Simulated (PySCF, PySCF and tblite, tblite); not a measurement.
# C6H10O3: conformers and averaged spectra

Which conformers does C6H10O3 (`COC(=O)[C@@H]1CCOC1`) populate, and what do their averaged NMR parameters look like?

Computed with tblite 0.8.0 (tight binding) and PySCF 2.14.0 (DFT, with response routines of our own); each step states its level. Atoms count from 0 throughout.

## 1. The molecule as given

19 atoms, charge 0, multiplicity 1; geometry from: MMFF94s geometry.

Bonds of the start (Å): C0–H10 1.10, C0–H11 1.09, C0–H9 1.09, C0–O1 1.44, C2–C4 1.52, C2–O3 1.23, C4–C5 1.52, C4–C8 1.51, C4–H12 1.09, C5–C6 1.51, C5–H13 1.10, C5–H14 1.09, C6–H15 1.10, C6–H16 1.09, C6–O7 1.44, C8–H17 1.10, C8–H18 1.09, O1–C2 1.35, O7–C8 1.44.

## 2. GFN2-xTB relaxation, conformer 1

Job settings and geometry (Å):

```
{"job": {"xc": "GFN2-xTB", "basis": "xTB", "kind": "relax"}, "charge": 0, "multiplicity": 1}
C      3.119200    -0.031600     0.315900
O      1.847800    -0.625700    -0.004500
C      0.874000     0.261900    -0.278900
O      1.009000     1.487300    -0.317100
C     -0.419500    -0.470500    -0.603800
C     -1.558400     0.468600    -0.965500
C     -2.123700     0.819200     0.390200
O     -1.953900    -0.346600     1.211900
C     -0.948100    -1.190600     0.613800
H      3.816800    -0.829400     0.548700
H      3.017300     0.613600     1.195400
H      3.483800     0.532900    -0.539900
H     -0.200100    -1.150900    -1.427700
H     -1.259700     1.354900    -1.536800
H     -2.309100    -0.068900    -1.542300
H     -1.578700     1.639500     0.877800
H     -3.182000     1.089200     0.350800
H     -1.445000    -2.129700     0.327000
H     -0.199600    -1.414000     1.377300
```

Command:

```sh
OMP_NUM_THREADS=1 python ens_run.py task.json out
```

One launch serves the whole session.

Log:

```text
step      E/eV     max force
  0    -820.43484    2.532
  1    -820.48414    2.856
  2    -820.53018    0.288
  3    -820.53623    0.227
  4    -820.54764    0.172
  5    -820.55103    0.146
  6    -820.55414    0.097
  7    -820.55546    0.079
  8    -820.55650    0.070
  9    -820.55719    0.066
 10    -820.55788    0.068
 11    -820.55861    0.070
 12    -820.55939    0.075
 13    -820.55998    0.049
 14    -820.56032    0.035
 15    -820.56032    0.035
 16    -820.56043    0.031
 17    -820.56066    0.031
 18    -820.56071    0.028
 19    -820.56083    0.025
 20    -820.56093    0.033
 21    -820.56103    0.023
 22    -820.56112    0.030
 23    -820.56123    0.030
 24    -820.56134    0.025
 25    -820.56145    0.024
 26    -820.56157    0.033
 27    -820.56171    0.044
 28    -820.56188    0.044
 29    -820.56206    0.031
 30    -820.56220    0.028
 31    -820.56230    0.022
 32    -820.56238    0.019
 33    -820.56246    0.024
 34    -820.56255    0.027
 35    -820.56264    0.025
 36    -820.56273    0.022
 37    -820.56284    0.028
 38    -820.56297    0.031
 39    -820.56313    0.033
 40    -820.56329    0.030
 41    -820.56345    0.033
 42    -820.56362    0.037
 43    -820.56382    0.042
 44    -820.56408    0.046
 45    -820.56438    0.043
 46    -820.56465    0.038
 47    -820.56486    0.030
 48    -820.56502    0.028
 49    -820.56518    0.033
 50    -820.56530    0.035
 51    -820.56539    0.031
 52    -820.56547    0.019
 53    -820.56556    0.020
 54    -820.56567    0.028
 55    -820.56581    0.035
 56    -820.56595    0.031
 57    -820.56608    0.024
 58    -820.56620    0.025
 59    -820.56631    0.029
 60    -820.56642    0.028
 61    -820.56652    0.023
 62    -820.56661    0.028
 63    -820.56670    0.028
 64    -820.56682    0.029
 65    -820.56699    0.033
 66    -820.56723    0.040
 67    -820.56750    0.045
 68    -820.56778    0.047
 69    -820.56810    0.043
 70    -820.56850    0.049
 71    -820.56903    0.074
 72    -820.56917    0.161
 73    -820.57012    0.070
 74    -820.57069    0.052
 75    -820.57178    0.083
 76    -820.57247    0.072
 77    -820.57349    0.075
 78    -820.57453    0.088
 79    -820.57503    0.069
 80    -820.57578    0.071
 81    -820.57699    0.149
 82    -820.57768    0.069
 83    -820.57821    0.057
 84    -820.57869    0.091
 85    -820.57903    0.054
 86    -820.57922    0.036
 87    -820.57969    0.052
 88    -820.57991    0.050
 89    -820.58030    0.041
 90    -820.58075    0.043
 91    -820.58107    0.042
 92    -820.58133    0.037
 93    -820.58158    0.040
 94    -820.58184    0.028
 95    -820.58205    0.024
 96    -820.58222    0.032
 97    -820.58242    0.027
 98    -820.58258    0.027
 99    -820.58272    0.032
100    -820.58278    0.031
101    -820.58293    0.026
102    -820.58304    0.026
103    -820.58319    0.024
104    -820.58330    0.025
105    -820.58344    0.024
106    -820.58357    0.021
107    -820.58372    0.019
108    -820.58382    0.020
109    -820.58394    0.025
110    -820.58408    0.039
111    -820.58424    0.031
112    -820.58444    0.033
113    -820.58468    0.040
114    -820.58487    0.042
115    -820.58520    0.038
116    -820.58554    0.053
117    -820.58586    0.050
118    -820.58613    0.032
119    -820.58636    0.038
120    -820.58642    0.059
121    -820.58673    0.038
122    -820.58695    0.033
123    -820.58724    0.041
124    -820.58760    0.043
125    -820.58795    0.069
126    -820.58827    0.059
127    -820.58846    0.113
128    -820.58874    0.040
129    -820.58903    0.043
130    -820.58933    0.039
131    -820.58952    0.040
132    -820.58967    0.051
133    -820.58989    0.050
134    -820.59004    0.038
135    -820.59021    0.031
136    -820.59040    0.047
137    -820.59062    0.054
138    -820.59082    0.059
139    -820.59055    0.206
140    -820.59110    0.027
141    -820.59120    0.025
142    -820.59147    0.042
143    -820.59158    0.042
144    -820.59191    0.036
145    -820.59212    0.026
146    -820.59229    0.033
147    -820.59239    0.054
148    -820.59253    0.029
149    -820.59273    0.033
150    -820.59285    0.078
151    -820.59296    0.045
152    -820.59310    0.026
153    -820.59317    0.017
154    -820.59322    0.015
155    -820.59326    0.015
156    -820.59329    0.013
157    -820.59331    0.010
158    -820.59332    0.008
159    -820.59333    0.006
160    -820.59334    0.006
161    -820.59335    0.005
162    -820.59335    0.004
163    -820.59335    0.004
```

The energy fell by 0.159 eV, and the atoms moved 0.61 Å (root mean square).

**GFN2-xTB relaxation, conformer 2**

Job settings and geometry (Å):

```
{"job": {"xc": "GFN2-xTB", "basis": "xTB", "kind": "relax"}, "charge": 0, "multiplicity": 1}
C      3.266700     0.003900    -0.115000
O      1.960300    -0.514000    -0.342800
C      0.939300     0.045400     0.312300
O      1.046200     0.957200     1.088900
C     -0.364800    -0.608800    -0.087800
C     -1.146500     0.295900    -1.069100
C     -2.417000     0.650500    -0.279000
O     -2.612500    -0.416500     0.618000
C     -1.334500    -0.737700     1.107700
H      3.856000    -0.757800     0.450700
H      3.192900     0.949300     0.472800
H      3.728300     0.187100    -1.112400
H     -0.145000    -1.576200    -0.539600
H     -0.586100     1.188000    -1.342500
H     -1.394300    -0.255900    -1.974200
H     -2.265500     1.587500     0.275700
H     -3.307600     0.735300    -0.901200
H     -1.375100    -1.743200     1.525500
H     -1.032300    -0.022900     1.887600
```

Log:

```text
step      E/eV     max force
  0    -820.55613    0.800
  1    -820.57735    0.423
  2    -820.58554    0.224
  3    -820.58626    0.125
  4    -820.58683    0.077
  5    -820.58691    0.077
  6    -820.58696    0.020
  7    -820.58698    0.008
  8    -820.58698    0.006
  9    -820.58698    0.004
 10    -820.58698    0.003
```

Gain 0.031 eV; displacement 0.01 Å root mean square.

## 3. GFN2-xTB relaxation, conformer 3

Job settings and geometry (Å):

```
{"job": {"xc": "GFN2-xTB", "basis": "xTB", "kind": "relax"}, "charge": 0, "multiplicity": 1}
C      3.251300    -0.145300     0.352400
O      1.926500     0.426300     0.281800
C      0.951400    -0.428400     0.697600
O      1.120900    -1.555900     1.095800
C     -0.397900     0.263300     0.640100
C     -1.570900    -0.693900     0.719700
C     -2.671500     0.094000     0.054900
O     -2.046200     0.867700    -0.971000
C     -0.638000     0.930600    -0.705700
H      3.495700    -0.401400     1.389700
H      3.948800     0.608000    -0.004800
H      3.309600    -1.023700    -0.294700
H     -0.459800     0.997700     1.457800
H     -1.361700    -1.610200     0.150100
H     -1.814800    -0.975800     1.749800
H     -3.448800    -0.549500    -0.359200
H     -3.142800     0.789100     0.765100
H     -0.337800     1.979200    -0.701500
H     -0.123900     0.437400    -1.526200
```

Log:

```text
step      E/eV     max force
  0    -820.44616    1.391
  1    -820.49893    0.548
  2    -820.50966    0.631
  3    -820.51670    0.260
  4    -820.52212    0.246
  5    -820.52675    0.138
  6    -820.52840    0.099
  7    -820.52981    0.065
  8    -820.53041    0.057
  9    -820.53080    0.054
 10    -820.53103    0.045
 11    -820.53123    0.048
 12    -820.53140    0.038
 13    -820.53140    0.038
 14    -820.53149    0.030
 15    -820.53163    0.041
 16    -820.53171    0.031
 17    -820.53182    0.045
 18    -820.53196    0.035
 19    -820.53209    0.040
 20    -820.53233    0.042
 21    -820.53258    0.051
 22    -820.53280    0.045
 23    -820.53296    0.039
 24    -820.53313    0.049
 25    -820.53336    0.067
 26    -820.53367    0.079
 27    -820.53400    0.071
 28    -820.53430    0.050
 29    -820.53459    0.046
 30    -820.53498    0.058
 31    -820.53566    0.094
 32    -820.53669    0.131
 33    -820.53792    0.130
 34    -820.53883    0.211
 35    -820.53948    0.222
 36    -820.54042    0.060
 37    -820.54081    0.100
 38    -820.54134    0.158
 39    -820.54187    0.162
 40    -820.54253    0.128
 41    -820.54317    0.079
 42    -820.54370    0.054
 43    -820.54413    0.059
 44    -820.54452    0.098
 45    -820.54218    0.516
 46    -820.54504    0.050
 47    -820.54528    0.038
 48    -820.54607    0.150
 49    -820.54642    0.079
 50    -820.54751    0.066
 51    -820.54817    0.078
 52    -820.54882    0.066
 53    -820.54937    0.090
 54    -820.55040    0.114
 55    -820.55058    0.380
 56    -820.55230    0.091
 57    -820.55328    0.054
 58    -820.55445    0.113
 59    -820.55521    0.088
 60    -820.55582    0.050
 61    -820.55621    0.053
 62    -820.55655    0.058
 63    -820.55692    0.054
 64    -820.55736    0.053
 65    -820.55782    0.046
 66    -820.55841    0.061
 67    -820.55916    0.082
 68    -820.56015    0.103
 69    -820.56112    0.081
 70    -820.56197    0.085
 71    -820.56264    0.081
 72    -820.56328    0.090
 73    -820.56380    0.054
 74    -820.56413    0.041
 75    -820.56436    0.037
 76    -820.56460    0.051
 77    -820.56487    0.049
 78    -820.56511    0.033
 79    -820.56531    0.027
 80    -820.56546    0.023
 81    -820.56558    0.022
 82    -820.56569    0.023
 83    -820.56579    0.022
 84    -820.56588    0.023
 85    -820.56599    0.024
 86    -820.56613    0.029
 87    -820.56630    0.043
 88    -820.56647    0.042
 89    -820.56664    0.034
 90    -820.56681    0.037
 91    -820.56700    0.040
 92    -820.56724    0.056
 93    -820.56755    0.083
 94    -820.56793    0.081
 95    -820.56833    0.082
 96    -820.56873    0.043
 97    -820.56900    0.034
 98    -820.56919    0.027
 99    -820.56928    0.024
100    -820.56936    0.017
101    -820.56941    0.016
102    -820.56944    0.015
103    -820.56948    0.014
104    -820.56951    0.012
105    -820.56954    0.013
106    -820.56957    0.014
107    -820.56961    0.017
108    -820.56965    0.019
109    -820.56971    0.019
110    -820.56981    0.024
111    -820.56994    0.029
112    -820.57010    0.028
113    -820.57026    0.041
114    -820.57041    0.049
115    -820.57061    0.057
116    -820.57087    0.047
117    -820.57118    0.087
118    -820.57157    0.046
119    -820.57228    0.046
120    -820.57286    0.054
121    -820.57354    0.061
122    -820.57463    0.073
123    -820.57567    0.088
124    -820.57530    0.181
125    -820.57714    0.201
126    -820.57711    0.187
127    -820.57838    0.052
128    -820.57911    0.242
129    -820.58008    0.151
130    -820.58159    0.099
131    -820.58207    0.066
132    -820.58314    0.093
133    -820.58407    0.109
134    -820.58389    0.243
135    -820.58499    0.059
136    -820.58535    0.060
137    -820.58600    0.092
138    -820.58630    0.046
139    -820.58654    0.033
140    -820.58668    0.040
141    -820.58679    0.025
142    -820.58695    0.038
143    -820.58701    0.014
144    -820.58708    0.017
145    -820.58716    0.021
146    -820.58722    0.020
147    -820.58729    0.021
148    -820.58738    0.018
149    -820.58746    0.019
150    -820.58752    0.017
151    -820.58757    0.017
152    -820.58762    0.019
153    -820.58766    0.014
154    -820.58769    0.031
155    -820.58771    0.013
156    -820.58773    0.011
157    -820.58776    0.009
158    -820.58777    0.010
159    -820.58778    0.013
160    -820.58780    0.014
161    -820.58781    0.016
162    -820.58783    0.017
163    -820.58784    0.015
164    -820.58785    0.011
165    -820.58786    0.007
166    -820.58787    0.006
167    -820.58788    0.005
168    -820.58788    0.007
169    -820.58789    0.005
170    -820.58789    0.004
171    -820.58790    0.003
```

The energy fell by 0.142 eV, and the atoms moved 0.54 Å (root mean square).

GFN2-xTB relaxation, conformer 4:

Job settings and geometry (Å):

```
{"job": {"xc": "GFN2-xTB", "basis": "xTB", "kind": "relax"}, "charge": 0, "multiplicity": 1}
C      3.204800     0.360500     0.115300
O      1.852900     0.502300    -0.304300
C      1.020200    -0.490400     0.029600
O      1.356400    -1.465700     0.644400
C     -0.380100    -0.185500    -0.462400
C     -1.008800     0.977200     0.328700
C     -2.477300     0.553700     0.373100
O     -2.447100    -0.845100     0.533800
C     -1.369600    -1.345300    -0.233900
H      3.237900     0.057600     1.187000
H      3.675000     1.354400    -0.037700
H      3.715100    -0.418200    -0.501400
H     -0.311800     0.076000    -1.520900
H     -0.603400     1.005800     1.340800
H     -0.854300     1.941600    -0.147500
H     -3.031200     0.974300     1.212700
H     -2.982400     0.824000    -0.567300
H     -1.737800    -1.735900    -1.191600
H     -0.905400    -2.158300     0.330200
```

Log:

```text
step      E/eV     max force
  0    -820.52839    0.757
  1    -820.54741    0.402
  2    -820.55451    0.204
  3    -820.55510    0.114
  4    -820.55556    0.078
  5    -820.55568    0.032
  6    -820.55573    0.017
  7    -820.55574    0.008
  8    -820.55575    0.005
  9    -820.55575    0.005
 10    -820.55575    0.004
```

The energy fell by 0.027 eV, and the atoms moved 0.01 Å (root mean square).

## 4. Shieldings, conformer 1: PBE0/pcSseg-1 in acetonitrile

Job settings and geometry (Å):

```
{"job": {"xc": "PBE0", "basis": "pcSseg-1", "solvent": "acetonitrile", "kind": "nmr", "pop": true}, "charge": 0, "multiplicity": 1}
C      3.252036    -0.241870     0.029739
O      1.922602    -0.674305    -0.234655
C      0.974157     0.267944    -0.220241
O      1.188787     1.431344    -0.009039
C     -0.385672    -0.349561    -0.459012
C     -1.456113     0.672863    -0.869153
C     -2.540229     0.519985     0.213649
O     -2.337635    -0.751929     0.791869
C     -0.948528    -0.922942     0.867577
H      3.830950    -1.138805     0.233635
H      3.267324     0.432724     0.887623
H      3.655605     0.282027    -0.838860
H     -0.281167    -1.151393    -1.190918
H     -1.041932     1.679793    -0.873821
H     -1.852271     0.445809    -1.856845
H     -2.425461     1.300639     0.978737
H     -3.556410     0.547040    -0.178864
H     -0.737340    -1.983104     1.002207
H     -0.538507    -0.357010     1.718909
```

Log:

```text
coarse grid: 15976 points
cycle   1  E = -459.5195302976  dE =  1.461e+00  |g| = 9.621e-01  |ddm| = 3.838e+00
cycle   2  E = -459.2432382490  dE =  2.763e-01  |g| = 1.576e+00  |ddm| = 1.702e+00
cycle   3  E = -459.6779188502  dE = -4.347e-01  |g| = 2.019e-01  |ddm| = 1.174e+00
cycle   4  E = -459.6844521208  dE = -6.533e-03  |g| = 8.748e-02  |ddm| = 1.741e-01
cycle   5  E = -459.6856823374  dE = -1.230e-03  |g| = 1.783e-02  |ddm| = 5.328e-02
cycle   6  E = -459.6857462082  dE = -6.387e-05  |g| = 5.491e-03  |ddm| = 1.751e-02
cycle   7  E = -459.6857526541  dE = -6.446e-06  |g| = 9.093e-04  |ddm| = 4.517e-03
final grid: 154592 points
cycle   8  E = -459.7719281865  dE = -3.235e-05  |g| = 1.593e-02  |ddm| = 3.332e-02
cycle   9  E = -459.7718719297  dE =  5.626e-05  |g| = 2.393e-02  |ddm| = 2.485e-02
cycle  10  E = -459.7719744353  dE = -1.025e-04  |g| = 1.740e-03  |ddm| = 1.528e-02
cycle  11  E = -459.7719750103  dE = -5.750e-07  |g| = 3.770e-04  |ddm| = 1.252e-03
cycle  12  E = -459.7719750284  dE = -1.808e-08  |g| = 2.072e-04  |ddm| = 3.509e-04
cycle  13  E = -459.7719750363  dE = -7.959e-09  |g| = 2.783e-05  |ddm| = 1.419e-04
cycle  14  E = -459.7719750365  dE = -1.478e-10  |g| = 7.457e-06  |ddm| = 3.014e-05
converged SCF energy = -459.7719750365

GIAO shielding tensors (ppm)
atom      isotropic    diamagn.    paramagn.     s11        s22        s33       span
  0 C      132.644     242.853    -110.208    100.231    117.158    180.544     80.313
  1 O      139.966     402.656    -262.690    -45.883    230.077    235.704    281.587
  2 C        2.814     254.094    -251.280    -91.594     31.014     69.023    160.616
  3 O      -60.009     405.040    -465.049   -315.113   -195.738    330.824    645.936
  4 C      138.906     251.104    -112.198    108.424    141.255    167.039     58.614
  5 C      155.562     249.629     -94.067    124.597    166.629    175.459     50.861
  6 C      114.250     247.195    -132.945     68.752    104.391    169.608    100.856
  7 O      269.484     397.672    -128.188    188.657    263.299    356.495    167.838
  8 C      110.772     247.567    -136.795     67.517    102.641    162.157     94.640
  9 H       27.716      27.162       0.554     23.702     26.013     33.434      9.732
 10 H       27.377      28.454      -1.077     23.690     25.610     32.832      9.142
 11 H       27.908      27.326       0.582     23.760     25.506     34.458     10.697
 12 H       28.428      32.949      -4.521     23.998     27.483     33.803      9.805
 13 H       29.329      31.668      -2.338     24.948     28.116     34.924      9.976
 14 H       29.516      30.398      -0.882     24.376     27.361     36.811     12.435
 15 H       27.888      29.612      -1.724     22.623     27.162     33.879     11.256
 16 H       27.357      27.807      -0.450     22.741     25.916     33.413     10.672
 17 H       27.136      30.399      -3.263     22.255     27.081     32.071      9.816
 18 H       28.290      31.429      -3.139     22.864     29.252     32.752      9.888
```

It took 35 s on 1 thread of Arm Neoverse V2, shared host.

In short: HOMO -7.56 eV, LUMO 0.22 eV; dipole 2.23 D.

The fields below are evaluated on a grid from the run's orbitals.

Frontier orbitals at PBE0/pcSseg-1, with the share of their density that lies nearest to each atom:

| orbital | energy (eV) | lies on |
| --- | --- | --- |
| HOMO | -7.56 | O7 61 %; H15, H18 about 10 % each |
| LUMO | 0.22 | C2 45 %; O3 25 %; O1 11 % |

ELF in a plane through or near 8 of the atoms.

Ten even steps from '0' (0.00) to '9' (1.00):
```
0000000000000000000000000000
0000000000000000000000000000
0000000000000000000000000000
0000000000000000000000000000
0000000000000003410000000000
0000024200010007841000000000
0000599900132017863100000000
0000899910154115524214600000
0000499922434758428689980000
0000167367734937878599991000
0003898384555737304468960000
0007999648830389547710110000
0005999316710152274851000000
0000698001200388657862000000
0000000000001899803630000000
0000000000001899700100000000
0000000000000166200000000000
0000000000000000000000000000
0000000000000000000000000000
0000000000000000000000000000
```
The map spans 13.0 Å across and 9.6 Å up, centred on the molecule. Atoms in the plane (x, y in Å): O1 (-2.0, -0.2), C5 (1.5, 1.0), O7 (2.3, -1.2), C8 (0.9, -1.3), H9 (-3.9, -0.7), H11 (-3.6, 1.0), H16 (3.6, 0.3), H17 (0.5, -2.2).

log10 of the density (e/Å³) in the same plane.

Ten even steps from ' ' (-4.0) to '@' (1.2):
```
                                                        
                                                        
                                ....                    
                            ..::::::::..                
          ..........::::::::--======----..              
      ..::------::----====--==++**++++==::::..          
    ..::--++++++======++++++++**####**++==--::..        
    ..--==**##**++++++********##%%%%##**++====::..      
    ::--++##%%##****############%%%%####****++==::..    
    ::--++##%%%%##%%%%%%%%%%%%%%############**==::..    
    ::==++##%%%%%%@@@@######%%####**######**++==::..    
    ::==**##%%####%%%%******##%%####%%%%**++==--..      
    ::--++****++++****++==++##@@%%%%@@%%**++--..        
    ..::--================++##%%####%%%%**==--          
        ..::::::..::::::==++####**++**++==--..          
            ..        ::--==****++======--::            
                        ::--====--::::..                
                          ..::::::..                    
                                                        
                                                        
```
The map spans 13.0 Å across and 9.6 Å up, centred on the molecule. Atoms in the plane (x, y in Å): O1 (-2.0, -0.2), C5 (1.5, 1.0), O7 (2.3, -1.2), C8 (0.9, -1.3), H9 (-3.9, -0.7), H11 (-3.6, 1.0), H16 (3.6, 0.3), H17 (0.5, -2.2).

On the surface of density 0.002 e/bohr³ the electrostatic potential runs from -1.75 V near O3 to 1.13 V near H9.

(Part 1 of 3 ends here.)
